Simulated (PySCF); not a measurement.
# CrCl4: ligand-field states, part 2 of 2

PySCF 2.14.0. Atoms count from 0.

## 6. Ligand-field states: state-averaged CASSCF (angle to the S4 axis at 65°)

Job settings and geometry (Å):

```
{"job": {"kind": "lf", "basis": {"metal": "x2c-TZVPall", "ligand": "x2c-SVPall"}, "nevpt": true, "reuse": true}, "charge": 0, "metal": "Cr", "open_shell": "d2"}
Cr     0.000000     0.000000     0.000000
Cl     1.371433     1.371433     0.904403
Cl    -1.371433    -1.371433     0.904403
Cl    -1.371433     1.371433    -0.904403
Cl     1.371433    -1.371433    -0.904403
```

Level: state-averaged CASSCF of the metal d shell, SC-NEVPT2 on the averaged canonical orbitals, state-interaction spin-orbit coupling.

Output:

```text
basis functions 120, electrons 92, active (2e, 5o)
start from the orbitals of the previous structure
stage 1: DIIS on the effective Fock matrix, level shift 0.30
cycle   1  E = -2891.7909916573  dE = -2.892e+03  max|g| = 7.801e-01
cycle   2  E = -2892.4880235032  dE = -6.970e-01  max|g| = 2.824e-01
cycle   3  E = -2892.5610111828  dE = -7.299e-02  max|g| = 1.044e-01
cycle   4  E = -2892.5251075990  dE =  3.590e-02  max|g| = 1.859e-01
cycle   5  E = -2892.3430619248  dE =  1.820e-01  max|g| = 4.373e-01
cycle   6  E = -2891.7919734362  dE =  5.511e-01  max|g| = 1.102e+00
cycle   7  E = -2890.8858727361  dE =  9.061e-01  max|g| = 1.454e+00
cycle   8  E = -2889.7410775727  dE =  1.145e+00  max|g| = 2.439e+00
cycle   9  E = -2888.6371064379  dE =  1.104e+00  max|g| = 2.683e+00
cycle  10  E = -2887.7689760396  dE =  8.681e-01  max|g| = 2.574e+00
cycle  11  E = -2886.9673939435  dE =  8.016e-01  max|g| = 2.918e+00
cycle  12  E = -2886.1006810304  dE =  8.667e-01  max|g| = 3.500e+00
cycle  13  E = -2885.0585740670  dE =  1.042e+00  max|g| = 4.095e+00
cycle  14  E = -2883.9204446807  dE =  1.138e+00  max|g| = 4.597e+00
cycle  15  E = -2883.0241018721  dE =  8.963e-01  max|g| = 4.478e+00
stage 2: quasi-Newton rotations from the point of smallest gradient
cycle  17  E = -2892.5769100890  dE = -1.590e-02  max|g| = 2.291e-02
cycle  19  E = -2892.5781620917  dE = -1.252e-03  max|g| = 1.556e-02
cycle  20  E = -2892.5790801003  dE = -9.180e-04  max|g| = 7.987e-03
cycle  21  E = -2892.5791810748  dE = -1.010e-04  max|g| = 2.296e-03
cycle  22  E = -2892.5791990443  dE = -1.797e-05  max|g| = 9.621e-04
cycle  23  E = -2892.5792003571  dE = -1.313e-06  max|g| = 4.298e-04
cycle  24  E = -2892.5792006970  dE = -3.399e-07  max|g| = 9.074e-05
cycle  25  E = -2892.5792007226  dE = -2.556e-08  max|g| = 3.281e-05
cycle  26  E = -2892.5792007268  dE = -4.284e-09  max|g| = 1.294e-05
cycle  27  E = -2892.5792007273  dE = -4.843e-10  max|g| = 6.108e-06
converged average energy = -2892.5792007273

 mult deg   label        CASSCF/cm-1   NEVPT2/cm-1
   3   1   3B1                 0.0           0.0
   3   2   3E               5642.3        8895.1
   1   1   1A1             13444.5       11304.2
   1   1   1B1             13699.5       12412.7
   3   2   3E              12709.9       15057.3
   3   1   3A2             11261.0       16905.9
   3   1   3B2             14512.1       19427.6
   1   2   1E              18332.5       19597.6
   1   1   1A1             21906.1       21286.7
   1   2   1E              21885.8       22811.4
   1   1   1B2             23033.0       26280.7
   1   1   1B1             24213.7       26857.1
   3   1   3A2             29045.7       29819.8
   3   2   3E              26552.1       30061.5
   1   1   1B2             29442.3       31598.7
   1   1   1A2             33469.8       35307.9
   1   1   1A1             36413.6       36468.8
   1   2   1E              36048.8       38697.8
   1   1   1A1             57753.9       53068.6

spin-orbit levels / cm-1
      0.00  x1  3B1 1.00
      2.62  x2  3B1 1.00
   8844.67  x1  3E 0.98
   8899.66  x1  3E 1.00
   8906.67  x2  3E 1.00
   8909.76  x1  3E 1.00
   8919.00  x1  3E 1.00
  11350.88  x1  1A1 0.98
  12366.18  x1  1B1 0.98
  14969.68  x1  3E 1.00
  15016.54  x1  3E 0.98
  15063.76  x2  3E 1.00
  15166.75  x1  3E 0.99
  15172.82  x1  3E 1.00
  16912.09  x2  3A2 0.99
  16935.05  x1  3A2 0.99
  19416.82  x2  3B2 0.89 1E 0.11
  19446.03  x1  3B2 1.00
  19652.64  x2  1E 0.89 3B2 0.11
  21301.28  x1  1A1 1.00
  22822.02  x2  1E 1.00
  26283.45  x1  1B2 1.00
  26875.61  x1  1B1 1.00
  29739.08  x1  3A2 0.76 3E 0.24
  29786.51  x2  3A2 0.86 3E 0.14
  30037.56  x1  3E 1.00
  30106.81  x1  3E 0.98
  30118.31  x1  3E 1.00
  30129.95  x2  3E 0.86 3A2 0.14
  30132.95  x1  3E 0.76 3A2 0.24
```

It took 5.9 s on 1 thread of Arm Neoverse V1, shared host; peak memory 0.31 GiB.

Warnings kept with the result: strongly covalent, metal-shell active space is small for this complex.

In short:

```
             quantity     value
spin-orbit constant ζ  201 cm⁻¹
```

Powder susceptibility:

| T (K) | χT (cm³ K/mol) | μ(eff) |
| --- | --- | --- |
| 2 | 0.748 | 2.45 |
| 20 | 0.937 | 2.74 |
| 100 | 0.949 | 2.75 |
| 300 | 0.972 | 2.79 |

## 7. Ligand-field states: state-averaged CASSCF (angle to the S4 axis at 72°)

Job settings and geometry (Å):

```
{"job": {"kind": "lf", "basis": {"metal": "x2c-TZVPall", "ligand": "x2c-SVPall"}, "nevpt": true, "reuse": true}, "charge": 0, "metal": "Cr", "open_shell": "d2"}
Cr     0.000000     0.000000     0.000000
Cl     1.439147     1.439147     0.661296
Cl    -1.439147    -1.439147     0.661296
Cl    -1.439147     1.439147    -0.661296
Cl     1.439147    -1.439147    -0.661296
```

Level: state-averaged CASSCF of the metal d shell, SC-NEVPT2 on the averaged canonical orbitals, state-interaction spin-orbit coupling.

Output:

```text
basis functions 120, electrons 92, active (2e, 5o)
start from the orbitals of the previous structure
stage 1: DIIS on the effective Fock matrix, level shift 0.30
cycle   1  E = -2891.0399656700  dE = -2.891e+03  max|g| = 1.024e+00
cycle   2  E = -2892.3601744854  dE = -1.320e+00  max|g| = 3.802e-01
cycle   3  E = -2892.4798255156  dE = -1.197e-01  max|g| = 2.635e-01
cycle   4  E = -2889.9181011488  dE =  2.562e+00  max|g| = 2.199e+00
cycle   5  E = -2887.7657950530  dE =  2.152e+00  max|g| = 3.259e+00
cycle   6  E = -2885.7519061534  dE =  2.014e+00  max|g| = 3.168e+00
cycle   7  E = -2884.1294563782  dE =  1.622e+00  max|g| = 3.834e+00
cycle   8  E = -2882.6501509106  dE =  1.479e+00  max|g| = 3.843e+00
cycle   9  E = -2881.4715457036  dE =  1.179e+00  max|g| = 3.678e+00
cycle  10  E = -2880.7555206893  dE =  7.160e-01  max|g| = 3.780e+00
cycle  11  E = -2880.3434214219  dE =  4.121e-01  max|g| = 3.838e+00
cycle  12  E = -2880.0568981457  dE =  2.865e-01  max|g| = 3.792e+00
cycle  13  E = -2879.9841147886  dE =  7.278e-02  max|g| = 3.988e+00
cycle  14  E = -2885.4445610742  dE = -5.460e+00  max|g| = 2.983e+00
cycle  15  E = -2889.9580190835  dE = -4.513e+00  max|g| = 1.716e+00
stage 2: quasi-Newton rotations from the point of smallest gradient
cycle  18  E = -2892.5295494002  dE = -4.972e-02  max|g| = 1.138e-01
cycle  19  E = -2892.5511228535  dE = -2.157e-02  max|g| = 3.789e-02
cycle  20  E = -2892.5523681659  dE = -1.245e-03  max|g| = 8.482e-03
cycle  21  E = -2892.5525392416  dE = -1.711e-04  max|g| = 2.723e-03
cycle  22  E = -2892.5525563953  dE = -1.715e-05  max|g| = 9.464e-04
cycle  23  E = -2892.5525579387  dE = -1.543e-06  max|g| = 4.055e-04
cycle  24  E = -2892.5525582227  dE = -2.840e-07  max|g| = 7.302e-05
cycle  25  E = -2892.5525582359  dE = -1.322e-08  max|g| = 3.489e-05
cycle  26  E = -2892.5525582383  dE = -2.381e-09  max|g| = 7.485e-06
converged average energy = -2892.5525582383

 mult deg   label        CASSCF/cm-1   NEVPT2/cm-1
   3   1   3B1                 0.0           0.0
   3   2   3E               3370.7        6392.2
   1   1   1A1             12370.9        9763.7
   1   1   1B1             13127.6       12724.3
   3   1   3A2              7118.6       12743.8
   3   2   3E              11159.8       13003.6
   1   2   1E              15606.5       16524.0
   1   1   1A1             20741.1       21437.1
   1   2   1E              20517.6       21663.3
   1   1   1B1             20551.0       22614.0
   1   1   1B2             19674.8       23112.1
   3   1   3B2             18876.0       24382.9
   3   2   3E              29137.7       33901.8
   1   1   1B2             32438.3       35177.7
   1   1   1A1             37861.4       35635.0
   3   1   3A2             34783.2       36410.6
   1   2   1E              38737.1       42061.3
   1   1   1A2             39645.7       42128.0
   1   1   1A1             65857.9       61549.5

spin-orbit levels / cm-1
      0.00  x1  3B1 1.00
      5.01  x2  3B1 1.00
   6334.28  x1  3E 0.99
   6386.08  x1  3E 1.00
   6408.49  x2  3E 1.00
   6430.37  x1  3E 1.00
   6441.61  x1  3E 1.00
   9808.37  x1  1A1 0.99
  12382.13  x1  1B1 0.60 3E 0.40
  12750.60  x2  3A2 0.97
  12767.02  x1  3A2 0.97 3E 0.03
  12931.09  x1  3E 1.00
  13026.87  x2  3E 0.98
  13113.77  x1  3E 1.00
  13123.39  x1  3E 0.97 3A2 0.03
  13284.87  x1  3E 0.60 1B1 0.40
  16557.86  x2  1E 1.00
  21456.15  x1  1A1 1.00
  21680.08  x2  1E 1.00
  22630.28  x1  1B1 1.00
  23134.33  x1  1B2 1.00
  24398.92  x2  3B2 1.00
  24403.62  x1  3B2 1.00
  33867.67  x1  3E 0.96 1B2 0.04
  33905.70  x1  3E 0.99
  33919.83  x2  3E 1.00
  33921.30  x1  3E 1.00
  33925.70  x1  3E 1.00
  35246.45  x1  1B2 0.96 3E 0.04
  35662.04  x1  1A1 0.98
```

It took 5.7 s on 1 thread of Arm Neoverse V1, shared host; peak memory 0.31 GiB.

Warnings kept with the result: strongly covalent, metal-shell active space is small for this complex.

Key values:

```csv
quantity,value
spin-orbit constant ζ,204 cm⁻¹
```

Powder susceptibility:

```csv
T (K),χT (cm³ K/mol),μ(eff)
2,0.479,1.96
20,0.909,2.70
100,0.931,2.73
300,0.963,2.77
```

## 8. Ligand-field states: state-averaged CASSCF (angle to the S4 axis at 80°)

Job settings and geometry (Å):

```
{"job": {"kind": "lf", "basis": {"metal": "x2c-TZVPall", "ligand": "x2c-SVPall"}, "nevpt": true, "reuse": true}, "charge": 0, "metal": "Cr", "open_shell": "d2"}
Cr     0.000000     0.000000     0.000000
Cl     1.490219     1.490219     0.371607
Cl    -1.490219    -1.490219     0.371607
Cl    -1.490219     1.490219    -0.371607
Cl     1.490219    -1.490219    -0.371607
```

Level: state-averaged CASSCF of the metal d shell, SC-NEVPT2 on the averaged canonical orbitals, state-interaction spin-orbit coupling.

Output:

```text
basis functions 120, electrons 92, active (2e, 5o)
start from the orbitals of the previous structure
stage 1: DIIS on the effective Fock matrix, level shift 0.30
cycle   1  E = -2890.4749899612  dE = -2.890e+03  max|g| = 1.488e+00
cycle   2  E = -2892.0711573740  dE = -1.596e+00  max|g| = 5.779e-01
cycle   3  E = -2892.0752135212  dE = -4.056e-03  max|g| = 7.664e-01
cycle   4  E = -2891.8066400194  dE =  2.686e-01  max|g| = 1.198e+00
cycle   5  E = -2890.5601471038  dE =  1.246e+00  max|g| = 1.842e+00
cycle   6  E = -2889.2646378044  dE =  1.296e+00  max|g| = 2.523e+00
cycle   7  E = -2887.2836651420  dE =  1.981e+00  max|g| = 3.548e+00
cycle   8  E = -2886.2604263894  dE =  1.023e+00  max|g| = 3.843e+00
cycle   9  E = -2885.8772114296  dE =  3.832e-01  max|g| = 3.787e+00
cycle  10  E = -2885.8497099586  dE =  2.750e-02  max|g| = 3.802e+00
cycle  11  E = -2886.2631697770  dE = -4.135e-01  max|g| = 3.683e+00
cycle  12  E = -2887.4550266789  dE = -1.192e+00  max|g| = 3.209e+00
cycle  13  E = -2888.5213468665  dE = -1.066e+00  max|g| = 2.676e+00
cycle  14  E = -2889.2644281259  dE = -7.431e-01  max|g| = 2.375e+00
cycle  15  E = -2891.4985518021  dE = -2.234e+00  max|g| = 1.236e+00
stage 2: quasi-Newton rotations from the point of smallest gradient
cycle  17  E = -2892.3069871033  dE = -2.358e-01  max|g| = 5.009e-01
cycle  18  E = -2892.4846631367  dE = -1.777e-01  max|g| = 2.141e-01
cycle  19  E = -2892.5121505869  dE = -2.749e-02  max|g| = 7.315e-02
cycle  20  E = -2892.5163264116  dE = -4.176e-03  max|g| = 3.564e-02
cycle  22  E = -2892.5174910903  dE = -1.165e-03  max|g| = 2.803e-02
cycle  23  E = -2892.5179059514  dE = -4.149e-04  max|g| = 2.650e-02
cycle  24  E = -2892.5182721401  dE = -3.662e-04  max|g| = 5.696e-03
cycle  25  E = -2892.5182992810  dE = -2.714e-05  max|g| = 9.349e-04
cycle  26  E = -2892.5183025947  dE = -3.314e-06  max|g| = 3.321e-04
cycle  27  E = -2892.5183029037  dE = -3.090e-07  max|g| = 1.674e-04
cycle  28  E = -2892.5183030106  dE = -1.069e-07  max|g| = 6.283e-05
cycle  29  E = -2892.5183030228  dE = -1.218e-08  max|g| = 3.228e-05
cycle  30  E = -2892.5183030259  dE = -3.068e-09  max|g| = 1.198e-05
cycle  31  E = -2892.5183030262  dE = -2.747e-10  max|g| = 3.100e-06
converged average energy = -2892.5183030262

 mult deg   label        CASSCF/cm-1   NEVPT2/cm-1
   3   1   3B1                 0.0           0.0
   3   2   3E               1095.3        3866.9
   1   1   1A1             10893.3        7543.2
   3   1   3A2              3113.9        8982.5
   3   2   3E               9842.5       11860.7
   1   1   1B1             12012.3       13371.4
   1   2   1E              12861.4       13467.4
   1   1   1B1             18115.3       18910.8
   1   1   1B2             16011.0       19898.0
   1   2   1E              19680.4       21386.1
   1   1   1A1             19765.8       21723.2
   3   1   3B2             23317.8       29309.9
   1   1   1A1             38825.9       35700.4
   3   2   3E              32514.1       38581.7
   1   1   1B2             36319.5       39462.3
   3   1   3A2             41397.3       44052.7
   1   2   1E              41830.1       46231.7
   1   1   1A2             46377.9       49708.6
   1   1   1A1             76633.9       71331.4

spin-orbit levels / cm-1
      0.00  x1  3B1 0.99
     10.06  x2  3B1 1.00
   3792.80  x1  3E 0.99
   3848.82  x1  3E 1.00
   3896.39  x2  3E 0.99
   3939.20  x1  3E 1.00
   3960.71  x1  3E 0.99
   7598.49  x1  1A1 0.99
   9011.79  x2  3A2 0.99
   9034.89  x1  3A2 0.99
  11659.87  x1  3E 0.93 1B1 0.07
  11793.70  x1  3E 1.00
  11886.10  x2  3E 1.00
  11982.40  x1  3E 1.00
  11987.88  x1  3E 1.00
  13514.44  x2  1E 0.99
  13532.29  x1  1B1 0.93 3E 0.07
  18939.00  x1  1B1 1.00
  19933.59  x1  1B2 1.00
  21415.32  x2  1E 1.00
  21755.52  x1  1A1 1.00
  29335.46  x2  3B2 1.00
  29335.66  x1  3B2 1.00
  35730.50  x1  1A1 1.00
  38488.13  x1  3E 0.93 1B2 0.07
  38569.26  x1  3E 1.00
  38612.43  x2  3E 1.00
  38659.64  x1  3E 1.00
  38660.11  x1  3E 1.00
  39567.27  x1  1B2 0.93 3E 0.07
```

Run time: 6.4 s. Hardware: 1 thread of Arm Neoverse V1, shared host; peak memory 0.31 GiB.

Warnings kept with the result: strongly covalent, metal-shell active space is small for this complex.

From this job:

```csv
quantity,value
spin-orbit constant ζ,210 cm⁻¹
```

Powder susceptibility:

```csv
T (K),χT (cm³ K/mol),μ(eff)
2,0.225,1.34
20,0.833,2.58
100,0.889,2.67
300,0.940,2.74
```

## 9. Ligand-field states: state-averaged CASSCF (angle to the S4 axis at 90°)

Job settings and geometry (Å):

```
{"job": {"kind": "lf", "basis": {"metal": "x2c-TZVPall", "ligand": "x2c-SVPall"}, "nevpt": true, "reuse": true}, "charge": 0, "metal": "Cr", "open_shell": "d2"}
Cr     0.000000     0.000000     0.000000
Cl     1.513209     1.513209     0.000000
Cl    -1.513209    -1.513209     0.000000
Cl    -1.513209     1.513209     0.000000
Cl     1.513209    -1.513209     0.000000
```

Level: state-averaged CASSCF of the metal d shell, SC-NEVPT2 on the averaged canonical orbitals, state-interaction spin-orbit coupling.

Output:

```text
basis functions 120, electrons 92, active (2e, 5o)
start from the orbitals of the previous structure
stage 1: DIIS on the effective Fock matrix, level shift 0.30
cycle   1  E = -2889.2582869163  dE = -2.889e+03  max|g| = 2.517e+00
cycle   2  E = -2890.9711122921  dE = -1.713e+00  max|g| = 1.202e+00
cycle   3  E = -2891.1587219773  dE = -1.876e-01  max|g| = 1.549e+00
cycle   4  E = -2892.3612009517  dE = -1.202e+00  max|g| = 1.752e-01
cycle   5  E = -2892.4033487584  dE = -4.215e-02  max|g| = 3.589e-01
cycle   6  E = -2892.3140473577  dE =  8.930e-02  max|g| = 3.903e-01
cycle   7  E = -2891.9544558859  dE =  3.596e-01  max|g| = 9.338e-01
cycle   8  E = -2891.6721721519  dE =  2.823e-01  max|g| = 1.244e+00
cycle   9  E = -2890.3344307844  dE =  1.338e+00  max|g| = 2.046e+00
cycle  10  E = -2888.5850800497  dE =  1.749e+00  max|g| = 2.157e+00
cycle  11  E = -2888.1022083638  dE =  4.829e-01  max|g| = 2.278e+00
cycle  12  E = -2888.2351775462  dE = -1.330e-01  max|g| = 2.249e+00
cycle  13  E = -2888.5133355939  dE = -2.782e-01  max|g| = 2.153e+00
cycle  14  E = -2888.9930154846  dE = -4.797e-01  max|g| = 2.041e+00
cycle  15  E = -2889.4067268492  dE = -4.137e-01  max|g| = 1.986e+00
stage 2: quasi-Newton rotations from the point of smallest gradient
cycle  17  E = -2892.4037422529  dE = -4.254e-02  max|g| = 4.014e-01
cycle  18  E = -2892.4749670242  dE = -7.122e-02  max|g| = 1.610e-01
cycle  19  E = -2892.4786238961  dE = -3.657e-03  max|g| = 1.595e-01
cycle  20  E = -2892.4950193271  dE = -1.640e-02  max|g| = 1.800e-02
cycle  21  E = -2892.4958179336  dE = -7.986e-04  max|g| = 1.511e-02
cycle  22  E = -2892.4960001873  dE = -1.823e-04  max|g| = 7.277e-03
cycle  23  E = -2892.4960601249  dE = -5.994e-05  max|g| = 8.961e-04
cycle  24  E = -2892.4960614987  dE = -1.374e-06  max|g| = 2.554e-04
cycle  25  E = -2892.4960618037  dE = -3.050e-07  max|g| = 1.079e-04
cycle  26  E = -2892.4960618265  dE = -2.276e-08  max|g| = 6.082e-05
cycle  27  E = -2892.4960618314  dE = -4.972e-09  max|g| = 1.060e-05
cycle  28  E = -2892.4960618318  dE = -3.752e-10  max|g| = 5.715e-06
converged average energy = -2892.4960618318

 mult deg   label        CASSCF/cm-1   NEVPT2/cm-1
   3   1   3B2g                0.0           0.0
   3   2   3Eg              -199.6        2461.1
   1   1   1A1g             9911.3        5774.2
   3   1   3A2g             1044.6        7475.1
   1   2   1Eg             11271.5       11765.2
   3   2   3Eg              9373.9       12003.3
   1   1   1B2g            11168.4       13878.0
   1   1   1B2g            17370.1       17473.3
   1   1   1B1g            14142.3       18683.9
   1   2   1Eg             19559.3       22011.1
   1   1   1A1g            19454.0       22339.8
   3   1   3B1g            25833.2       32135.5
   1   1   1A1g            39708.9       36803.0
   1   1   1B1g            38584.3       41980.5
   3   2   3Eg             34962.3       42078.1
   3   1   3A2g            45798.6       49343.7
   1   2   1Eg             43965.6       49379.6
   1   1   1A2g            50792.3       54930.8
   1   1   1A1g            83952.9       77870.3

spin-orbit levels / cm-1
      0.00  x1  3B2g 0.98
     16.78  x2  3B2g 0.99
   2377.43  x1  3Eg 0.99
   2437.67  x1  3Eg 1.00
   2512.35  x2  3Eg 0.99
   2568.46  x1  3Eg 1.00
   2604.96  x1  3Eg 0.98
   5847.23  x1  1A1g 0.99
   7519.05  x2  3A2g 0.99
   7544.18  x1  3A2g 0.99
  11796.61  x2  1Eg 0.89 3Eg 0.10
  11825.80  x1  3Eg 0.95 1B2g 0.05
  11938.38  x1  3Eg 1.00
  12075.92  x2  3Eg 0.90 1Eg 0.10
  12151.41  x1  3Eg 1.00
  12158.49  x1  3Eg 1.00
  14033.09  x1  1B2g 0.95 3Eg 0.05
  17517.09  x1  1B2g 1.00
  18735.11  x1  1B1g 1.00
  22055.99  x2  1Eg 1.00
  22388.69  x1  1A1g 1.00
  32175.64  x1  3B1g 1.00
  32175.83  x2  3B1g 1.00
  36850.78  x1  1A1g 1.00
  41755.54  x1  1B1g 0.52 3Eg 0.48
  42052.33  x1  3Eg 1.00
  42123.17  x2  3Eg 1.00
  42197.86  x1  3Eg 1.00
  42198.60  x1  3Eg 1.00
  42316.08  x1  3Eg 0.52 1B1g 0.48
```

Run time: 5.9 s. Hardware: 1 thread of Arm Neoverse V1, shared host; peak memory 0.31 GiB.

Warnings kept with the result: strongly covalent, metal-shell active space is small for this complex.

From this job:

| quantity | value |
| --- | --- |
| spin-orbit constant ζ | 215 cm⁻¹ |

Powder susceptibility:

| T (K) | χT (cm³ K/mol) | μ(eff) |
| --- | --- | --- |
| 2 | 0.120 | 0.98 |
| 20 | 0.712 | 2.38 |
| 100 | 0.830 | 2.58 |
| 300 | 0.909 | 2.70 |

## 10. The runs side by side

From the NEVPT2 states (cm⁻¹; the spread is that of the fitted one-electron ligand-field levels):

| step | setting | ground state | next state | orbital spread | Racah B | ζ | μ(eff), 300 K |
| --- | --- | --- | --- | --- | --- | --- | --- |
| 2 | as given | 3A2 | 1E at 12258 | 9509 | 749 | 200 | 2.79 |
| 3 | angle to the S4 axis at 45 | 3B1 | 3B2 at 6115 | 15303 | 680 | 199 | 2.79 |
| 4 | angle to the S4 axis at 50 | 3B1 | 3B2 at 9291 | 12142 | 723 | 200 | 2.79 |
| 5 | angle to the S4 axis at 60 | 3B1 | 3E at 10611 | 13404 | 767 | 200 | 2.79 |
| 6 | angle to the S4 axis at 65 | 3B1 | 3E at 8895 | 18603 | 779 | 201 | 2.79 |
| 7 | angle to the S4 axis at 72 | 3B1 | 3E at 6392 | 26127 | 805 | 204 | 2.77 |
| 8 | angle to the S4 axis at 80 | 3B1 | 3E at 3867 | 34147 | 832 | 210 | 2.74 |
| 9 | angle to the S4 axis at 90 | 3B2g | 3Eg at 2461 | 39443 | 858 | 215 | 2.70 |

## 11. Outcome

What follows sums up all 2 parts.

```
                                                         quantity       value
            spin-orbit constant ζ (step 2, state-averaged CASSCF)    200 cm⁻¹
ground multiplicity, μ(eff) at 300 K (step 2, 4 donors at 2.14 Å)  3, 2.79 μB
ground multiplicity, μ(eff) at 300 K (step 3, 4 donors at 2.14 Å)  3, 2.79 μB
ground multiplicity, μ(eff) at 300 K (step 4, 4 donors at 2.14 Å)  3, 2.79 μB
ground multiplicity, μ(eff) at 300 K (step 5, 4 donors at 2.14 Å)  3, 2.79 μB
ground multiplicity, μ(eff) at 300 K (step 6, 4 donors at 2.14 Å)  3, 2.79 μB
ground multiplicity, μ(eff) at 300 K (step 7, 4 donors at 2.14 Å)  3, 2.77 μB
ground multiplicity, μ(eff) at 300 K (step 8, 4 donors at 2.14 Å)  3, 2.74 μB
ground multiplicity, μ(eff) at 300 K (step 9, 4 donors at 2.14 Å)  3, 2.70 μB
```

In words: In step 2, χT goes from 0.95 at 2 K to 0.98 cm³ K/mol at 300 K: nearly flat, so one level governs the whole range. The spread of the ligand-field levels runs from 9509 cm⁻¹ (as given) to 39443 cm⁻¹ (angle to the S4 axis at 90); μ(eff) at 300 K: 2.70 to 2.79 μB. The bonding is strongly covalent, and an active space of the metal's shell alone is small for it, so these values are rough.
